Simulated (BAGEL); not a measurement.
# C2H6AlN (SMILES CC#[N+][AlH3-]): a chain of runs

We compute a single-point energy (HF/6-31G*), then a single-point energy (NEVPT2(2,2)/6-31G*), then a single-point energy (CASPT2(2,2)/6-31G*) of C2H6AlN. 

The calculation is run with BAGEL 1.2.2.

2 further runs of the same task are left out: 2 set aside as unsound or not needed.

**1. The system as given**

C2H6AlN has 10 atoms, charge 0, and is taken as a singlet. SMILES: `CC#[N+][AlH3-]`. The coordinates come from a PBE0-D4/def2-TZVP relaxation.

Bond lengths: C1–C2 1.442 Å, C2–N3 1.143 Å, N3–Al4 2.024 Å, C1–H5 1.091 Å, C1–H6 1.091 Å, C1–H7 1.091 Å, Al4–H8 1.600 Å, Al4–H9 1.600 Å, Al4–H10 1.600 Å. Some angles: C1–C2–N3 180.0°, C2–N3–Al4 179.8°, C2–C1–H5 109.6°, C2–C1–H6 109.7°, C2–C1–H7 109.6°, N3–Al4–H8 99.2°, N3–Al4–H9 99.2°, N3–Al4–H10 99.2°, H5–C1–H6 109.3°, H5–C1–H7 109.3°.

**2. A single-point energy at HF/6-31G(d) (density fitting with svp-jkfit, spherical functions) (run 1)**

Input file hf.json:

```json
{ "bagel" : [

{
  "title" : "molecule",
  "basis" : "6-31gs.json",
  "df_basis" : "svp-jkfit",
  "geometry" : [
    { "atom" : "C", "xyz" : [ -1.88881717,  2.91829461, -2.29903324 ] },
    { "atom" : "C", "xyz" : [ -0.65104655,  1.00815944, -0.80199221 ] },
    { "atom" : "N", "xyz" : [  0.33123308, -0.50588913,  0.38551169 ] },
    { "atom" : "Al", "xyz" : [  2.07790694, -3.17909571,  2.49047762 ] },
    { "atom" : "H", "xyz" : [ -2.83254639,  4.26793700, -1.05823907 ] },
    { "atom" : "H", "xyz" : [ -3.28513580,  2.03541456, -3.53321338 ] },
    { "atom" : "H", "xyz" : [ -0.49344340,  3.90983390, -3.44874262 ] },
    { "atom" : "H", "xyz" : [  1.01682572, -5.65236926,  1.11230036 ] },
    { "atom" : "H", "xyz" : [  0.92781962, -2.48896773,  5.20053385 ] },
    { "atom" : "H", "xyz" : [  4.95353909, -2.40996773,  1.95813421 ] }
  ]
},
{
  "title" : "hf"
},
{
  "title" : "print",
  "file" : "orbitals.molden",
  "orbitals" : true
}

]}
```

The basis set 6-31G* is read from a file made from the Basis Set Exchange's data (not shown).

Command:

```bash
$ BAGEL_NUM_THREADS=1 BAGEL hf.json > hf.out
```

The log of the run:

```text
* using 1 threads per process

  ===============================================================
  ===============================================================

  *** Geometry ***

  { "atom" : "C", "xyz" : [     -1.888817,      2.918295,     -2.299033 ] },
  { "atom" : "C", "xyz" : [     -0.651047,      1.008159,     -0.801992 ] },
  { "atom" : "N", "xyz" : [      0.331233,     -0.505889,      0.385512 ] },
  { "atom" : "Al", "xyz" : [      2.077907,     -3.179096,      2.490478 ] },
  { "atom" : "H", "xyz" : [     -2.832546,      4.267937,     -1.058239 ] },
  { "atom" : "H", "xyz" : [     -3.285136,      2.035415,     -3.533213 ] },
  { "atom" : "H", "xyz" : [     -0.493443,      3.909834,     -3.448743 ] },
  { "atom" : "H", "xyz" : [      1.016826,     -5.652369,      1.112300 ] },
  { "atom" : "H", "xyz" : [      0.927820,     -2.488968,      5.200534 ] },
  { "atom" : "H", "xyz" : [      4.953539,     -2.409968,      1.958134 ] },

  Number of auxiliary basis functions:      463

  Since a DF basis is specified, we compute 2- and 3-index integrals:
    o Being stored without compression. Storage requirement is 0.019 GB

  Number of basis functions:       72
  Number of electrons      :       38

    * METHOD: MOLECULE                             0.21

  *** RHF ***

  === Nuclear Repulsion ===
   131.5842167299

      * DIIS with orbital gradients will be used.

  === RHF iteration (6-31gs.json) ===
      0       -375.38194631          0.02123580           0.04
      1       -375.46315486          0.01934514           0.04
      2       -375.56707093          0.00212249           0.04
      3       -375.56958107          0.00053166           0.04
      4       -375.56971908          0.00011974           0.04
      5       -375.56972935          0.00003118           0.04
      6       -375.56972982          0.00000612           0.04
      7       -375.56972984          0.00000159           0.04
      8       -375.56972984          0.00000055           0.04
      9       -375.56972984          0.00000014           0.04
     10       -375.56972984          0.00000002           0.04
     11       -375.56972984          0.00000001           0.04
    * SCF iteration converged.

    * Permanent dipole moment:
           (    1.581823,    -2.430113,     1.909392) a.u.

    * METHOD: HF                                   0.66

    * METHOD: PRINT                                0.01

  ===============================================================
```

Wall time 1 s (1 thread of Arm Neoverse V1, shared host); peak memory 0.15 GiB.

**3. The energy at NEVPT2(2,2)/6-31G(d) (density fitting with svp-jkfit, spherical functions) (run 2)**

Input file calc.json:

```json
{ "bagel" : [

{
  "title" : "molecule",
  "basis" : "6-31gs.json",
  "df_basis" : "svp-jkfit",
  "angstrom" : "false",
  "geometry" : [
    { "atom" : "C", "xyz" : [ -1.88881717,  2.91829461, -2.29903324 ] },
    { "atom" : "C", "xyz" : [ -0.65104655,  1.00815944, -0.80199221 ] },
    { "atom" : "N", "xyz" : [  0.33123308, -0.50588913,  0.38551169 ] },
    { "atom" : "Al", "xyz" : [  2.07790694, -3.17909571,  2.49047762 ] },
    { "atom" : "H", "xyz" : [ -2.83254639,  4.26793700, -1.05823907 ] },
    { "atom" : "H", "xyz" : [ -3.28513580,  2.03541456, -3.53321338 ] },
    { "atom" : "H", "xyz" : [ -0.49344340,  3.90983390, -3.44874262 ] },
    { "atom" : "H", "xyz" : [  1.01682572, -5.65236926,  1.11230036 ] },
    { "atom" : "H", "xyz" : [  0.92781962, -2.48896773,  5.20053385 ] },
    { "atom" : "H", "xyz" : [  4.95353909, -2.40996773,  1.95813421 ] }
  ]
},
{ "title" : "hf" },
{ "title" : "nevpt2", "nstate" : 1, "nact" : 2, "nclosed" : 18, "active" : [19, 24], "maxiter" : 200, "natocc" : "true", "ncore" : 8 },
{ "title" : "print", "file" : "orbitals.molden", "orbitals" : "true" }

]}
```

The basis set 6-31G* is read from a file made from the Basis Set Exchange's data (not shown).

Command:

```bash
$ BAGEL_NUM_THREADS=1 BAGEL calc.json > calc.out
```

The log of the run:

```text
* using 1 threads per process

  ===============================================================
  ===============================================================

  *** Geometry ***

  { "atom" : "C", "xyz" : [     -1.888817,      2.918295,     -2.299033 ] },
  { "atom" : "C", "xyz" : [     -0.651047,      1.008159,     -0.801992 ] },
  { "atom" : "N", "xyz" : [      0.331233,     -0.505889,      0.385512 ] },
  { "atom" : "Al", "xyz" : [      2.077907,     -3.179096,      2.490478 ] },
  { "atom" : "H", "xyz" : [     -2.832546,      4.267937,     -1.058239 ] },
  { "atom" : "H", "xyz" : [     -3.285136,      2.035415,     -3.533213 ] },
  { "atom" : "H", "xyz" : [     -0.493443,      3.909834,     -3.448743 ] },
  { "atom" : "H", "xyz" : [      1.016826,     -5.652369,      1.112300 ] },
  { "atom" : "H", "xyz" : [      0.927820,     -2.488968,      5.200534 ] },
  { "atom" : "H", "xyz" : [      4.953539,     -2.409968,      1.958134 ] },

  Number of auxiliary basis functions:      463

  Since a DF basis is specified, we compute 2- and 3-index integrals:
    o Being stored without compression. Storage requirement is 0.019 GB

  Number of basis functions:       72
  Number of electrons      :       38

    * METHOD: MOLECULE                             0.21

  *** RHF ***

  === Nuclear Repulsion ===
   131.5842167299

      * DIIS with orbital gradients will be used.

  === RHF iteration (6-31gs.json) ===
      0       -375.38194631          0.02123580           0.04
      1       -375.46315486          0.01934514           0.04
      2       -375.56707093          0.00212249           0.04
      3       -375.56958107          0.00053166           0.04
      4       -375.56971908          0.00011974           0.04
      5       -375.56972935          0.00003118           0.04
      6       -375.56972982          0.00000612           0.04
      7       -375.56972984          0.00000159           0.04
      8       -375.56972984          0.00000055           0.04
      9       -375.56972984          0.00000014           0.04
     10       -375.56972984          0.00000002           0.04
     11       -375.56972984          0.00000001           0.04
    * SCF iteration converged.

    * Permanent dipole moment:
           (    1.581823,    -2.430113,     1.909392) a.u.

    * METHOD: HF                                   0.66

    * freezing 8 orbitals
  ---------------------------
      CASSCF calculation
  ---------------------------

    ==== Active orbitals : =====
         Orbital 19
         Orbital 24
    ============================

    * nstate   :      1
    * nclosed  :     18
    * nact     :      2
    * nvirt    :     52
  === CASSCF iteration (6-31gs.json) ===

    * Using the second-order algorithm

      0  0      -375.57000559     9.12e-05      0.02

      1  0      -375.57342621     7.16e-04      0.18

      2  0      -375.58101847     1.16e-03      0.20

      3  0      -375.58278499     1.60e-04      0.24

      4  0      -375.58286268     9.35e-05      0.23

      5  0      -375.58286750     3.62e-05      0.24

      6  0      -375.58286792     1.22e-05      0.23

      7  0      -375.58286796     3.95e-06      0.24

      8  0      -375.58286796     1.25e-06      0.26

      9  0      -375.58286796     3.93e-07      0.25

     10  0      -375.58286796     1.23e-07      0.23

     11  0      -375.58286796     3.87e-08      0.22

     12  0      -375.58286796     1.21e-08      0.21

     13  0      -375.58286796     3.79e-09      0.19

    * Second-order optimization converged. *

     guess   0:   closed 1.                   open ..

  === FCI iteration ===

      0  0      -375.56954758     6.81e-02      0.00
      1  0      -375.58284796     2.02e-03      0.00
      2  0 *    -375.58286796     8.89e-16      0.00

     * ci vector, state   0, <S^2> = 0.0000
       2.     0.9952499981
       .2    -0.0973521507

  === DF-NEVPT2 calculation ===

    * 3-index integral transformation done
    * assembly done

      NEVPT2 correlation energy:   -0.4501223542      0.11

          (+0)     -0.4345860888
          (+0)'    -0.0011530239
          (+1)     -0.0030717601
          (+1)'    -0.0000000000
          (+2)     -0.0000745061
          (-1)     -0.0073534796
          (-1)'     0.0000000000
          (-2)     -0.0038834956

      NEVPT2 total energy:       -376.0329903177

    * METHOD: NEVPT2                               3.24

    * METHOD: PRINT                                0.01

  ===============================================================
```

Wall time 4.5 s (1 thread of Arm Neoverse V1, shared host); peak memory 0.15 GiB.

**4. The energy at CASPT2(2,2)/6-31G(d) (density fitting with svp-jkfit, spherical functions) (run 3)**

Input file job.json:

```json
{ "bagel" : [

{
  "title" : "molecule",
  "basis" : "6-31gs.json",
  "df_basis" : "svp-jkfit",
  "angstrom" : false,
  "geometry" : [
    { "atom" : "C", "xyz" : [    -1.88881717,     2.91829461,    -2.29903324 ] },
    { "atom" : "C", "xyz" : [    -0.65104655,     1.00815944,    -0.80199221 ] },
    { "atom" : "N", "xyz" : [     0.33123308,    -0.50588913,     0.38551169 ] },
    { "atom" : "Al", "xyz" : [     2.07790694,    -3.17909571,     2.49047762 ] },
    { "atom" : "H", "xyz" : [    -2.83254639,     4.26793700,    -1.05823907 ] },
    { "atom" : "H", "xyz" : [    -3.28513580,     2.03541456,    -3.53321338 ] },
    { "atom" : "H", "xyz" : [    -0.49344340,     3.90983390,    -3.44874262 ] },
    { "atom" : "H", "xyz" : [     1.01682572,    -5.65236926,     1.11230036 ] },
    { "atom" : "H", "xyz" : [     0.92781962,    -2.48896773,     5.20053385 ] },
    { "atom" : "H", "xyz" : [     4.95353909,    -2.40996773,     1.95813421 ] }
  ]
},

{
  "title" : "hf"
},

{
  "title" : "casscf",
  "nstate" : 1,
  "nact" : 2,
  "nclosed" : 18,
  "active" : [19, 24],
  "maxiter" : 200,
  "natocc" : true
},

{
  "title" : "print",
  "file" : "orbitals.molden",
  "orbitals" : true
},

{
  "title" : "smith",
  "method" : "caspt2",
  "ms" : true,
  "xms" : true,
  "sssr" : true,
  "shift" : 0.2,
  "shift_imag" : true,
  "ncore" : 8
}

]}
```

The basis set 6-31G* is read from a file made from the Basis Set Exchange's data (not shown).

Command:

```bash
$ BAGEL_NUM_THREADS=1 BAGEL job.json > job.out
```

The log of the run:

```text
* using 1 threads per process

  ===============================================================
  ===============================================================

  *** Geometry ***

  { "atom" : "C", "xyz" : [     -1.888817,      2.918295,     -2.299033 ] },
  { "atom" : "C", "xyz" : [     -0.651047,      1.008159,     -0.801992 ] },
  { "atom" : "N", "xyz" : [      0.331233,     -0.505889,      0.385512 ] },
  { "atom" : "Al", "xyz" : [      2.077907,     -3.179096,      2.490478 ] },
  { "atom" : "H", "xyz" : [     -2.832546,      4.267937,     -1.058239 ] },
  { "atom" : "H", "xyz" : [     -3.285136,      2.035415,     -3.533213 ] },
  { "atom" : "H", "xyz" : [     -0.493443,      3.909834,     -3.448743 ] },
  { "atom" : "H", "xyz" : [      1.016826,     -5.652369,      1.112300 ] },
  { "atom" : "H", "xyz" : [      0.927820,     -2.488968,      5.200534 ] },
  { "atom" : "H", "xyz" : [      4.953539,     -2.409968,      1.958134 ] },

  Number of auxiliary basis functions:      463

  Since a DF basis is specified, we compute 2- and 3-index integrals:
    o Being stored without compression. Storage requirement is 0.019 GB

  Number of basis functions:       72
  Number of electrons      :       38

    * METHOD: MOLECULE                             0.21

  *** RHF ***

  === Nuclear Repulsion ===
   131.5842167299

      * DIIS with orbital gradients will be used.

  === RHF iteration (6-31gs.json) ===
      0       -375.38194631          0.02123580           0.04
      1       -375.46315486          0.01934514           0.04
      2       -375.56707093          0.00212249           0.04
      3       -375.56958107          0.00053166           0.04
      4       -375.56971908          0.00011974           0.04
      5       -375.56972935          0.00003118           0.04
      6       -375.56972982          0.00000612           0.04
      7       -375.56972984          0.00000159           0.04
      8       -375.56972984          0.00000055           0.04
      9       -375.56972984          0.00000014           0.04
     10       -375.56972984          0.00000002           0.04
     11       -375.56972984          0.00000001           0.04
    * SCF iteration converged.

    * Permanent dipole moment:
           (    1.581823,    -2.430113,     1.909392) a.u.

    * METHOD: HF                                   0.64

  ---------------------------
      CASSCF calculation
  ---------------------------

    ==== Active orbitals : =====
         Orbital 19
         Orbital 24
    ============================

    * nstate   :      1
    * nclosed  :     18
    * nact     :      2
    * nvirt    :     52
  === CASSCF iteration (6-31gs.json) ===

    * Using the second-order algorithm

      0  0      -375.57000559     9.12e-05      0.02

      1  0      -375.57342621     7.16e-04      0.18

      2  0      -375.58101847     1.16e-03      0.20

      3  0      -375.58278499     1.60e-04      0.23

      4  0      -375.58286268     9.35e-05      0.22

      5  0      -375.58286750     3.62e-05      0.24

      6  0      -375.58286792     1.22e-05      0.24

      7  0      -375.58286796     3.95e-06      0.25

      8  0      -375.58286796     1.25e-06      0.25

      9  0      -375.58286796     3.93e-07      0.25

     10  0      -375.58286796     1.23e-07      0.23

     11  0      -375.58286796     3.87e-08      0.21

     12  0      -375.58286796     1.21e-08      0.20

     13  0      -375.58286796     3.79e-09      0.18

    * Second-order optimization converged. *

     guess   0:   closed 1.                   open ..

  === FCI iteration ===

      0  0      -375.56954758     6.81e-02      0.00
      1  0      -375.58284796     2.02e-03      0.00
      2  0 *    -375.58286796     8.89e-16      0.00

     * ci vector, state   0, <S^2> = 0.0000
       2.     0.9952499981
       .2    -0.0973521507

    * METHOD: CASSCF                               3.00

    * METHOD: PRINT                                0.01

  === SMITH program ===

    * freezing 8 orbitals

    * Approximate memory requirement for SMITH calulation per MPI process:
      o Storage requirement for T-amplitude, lambda, and residual is 0.01 GB
      o Storage requirement for MO integrals is 0.00 GB
    * Calculating and saving rdm4f

    * Zeroth order energy : state  0       -0.7796703025

    * CASPT2 iteration is performed using orthogonal basis

      -------------------------------------------  CASPT2 iteration  ---------------------------------------------------
       #      aibj      arbs      arbi      airj      risj      airs      arst      rist         Etot      error   time
      ------------------------------------------------------------------------------------------------------------------

       0  -0.43256  -0.00497  -0.00742  -0.00368  -0.00013  -0.00102  -0.00000  -0.00000   -0.4497846  0.0010649   0.05
       1  -0.43280  -0.00501  -0.00744  -0.00386  -0.00015  -0.00108   0.00000  -0.00000   -0.4503367  0.0002466   0.04
       2  -0.43280  -0.00501  -0.00745  -0.00387  -0.00015  -0.00108  -0.00000  -0.00000   -0.4503617  0.0000641   0.04
       3  -0.43280  -0.00501  -0.00746  -0.00387  -0.00015  -0.00108   0.00000   0.00000   -0.4503632  0.0000173   0.04
       4  -0.43280  -0.00501  -0.00746  -0.00387  -0.00015  -0.00108   0.00000  -0.00000   -0.4503634  0.0000042   0.04
       5  -0.43280  -0.00501  -0.00746  -0.00387  -0.00015  -0.00108  -0.00000  -0.00000   -0.4503634  0.0000009   0.05

      ------------------------------------------------------------------------------------------------------------------

    * CASPT2 energy : state  0     -376.0361298265
        w/o shift correction       -376.0332313264
        reference weight              0.8578595267

    * METHOD: SMITH                                0.40

  ===============================================================
```

Run time: 4.5 s. Hardware: 1 thread of Arm Neoverse V1, shared host; peak memory 0.15 GiB.

**5. What came out**

| quantity | value |
| --- | --- |
| run 1, HF/6-31G*: total energy | -375.56973 Eh |
| run 1, HF/6-31G*: dipole moment | 8.82 D |
| run 1, HF/6-31G*: HOMO energy | -10.13 eV |
| run 1, HF/6-31G*: LUMO energy | 3.59 eV |
| run 1, HF/6-31G*: HOMO–LUMO gap | 13.72 eV |
| run 2, NEVPT2(2,2)/6-31G*: total energy | -376.03299 Eh |
| run 3, CASPT2(2,2)/6-31G*: total energy | -376.03613 Eh |
